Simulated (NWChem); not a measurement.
Molecule: C₂H₇AlO; SMILES [OH][Al]([CH3])[CH3]

```xyz
11

Al    -0.0034     0.0062     0.0708
C     -1.6928    -0.1181    -0.8943
H     -2.5481    -0.2060    -0.2066
H     -1.7106    -0.9894    -1.5709
H     -1.8599     0.7698    -1.5279
C      1.7392     0.1157    -0.8170
H      1.9257    -0.7906    -1.4193
H      2.5879     0.2316    -0.1245
H      1.7672     0.9639    -1.5226
O     -0.1310     0.0124     1.7791
H      0.6045     0.0712     2.3904
```
Atoms are numbered in this order, from 1.

Results from NWChem. Pople sets run with spherical d functions. STO-3G and 3-21G are far too small for this property and stand as cheap habits. Coordinates come from a PBE0/def2-SVP optimisation. B3LYP is NWChem's, with the RPA form of VWN correlation. Field at 589 nm.

### Question
Among these, which level gives the highest value of “anisotropy (bohr³)”?
A. B3LYP/def2-SVP
B. B3LYP/def2-SVPD
C. B3LYP/6-31G*
D. B3LYP/aug-cc-pVDZ

### Answer
D, B3LYP/aug-cc-pVDZ. Values: B3LYP/6-31G* 12.2; B3LYP/def2-SVP 13.1; B3LYP/def2-SVPD 15.1; B3LYP/aug-cc-pVDZ 16.5
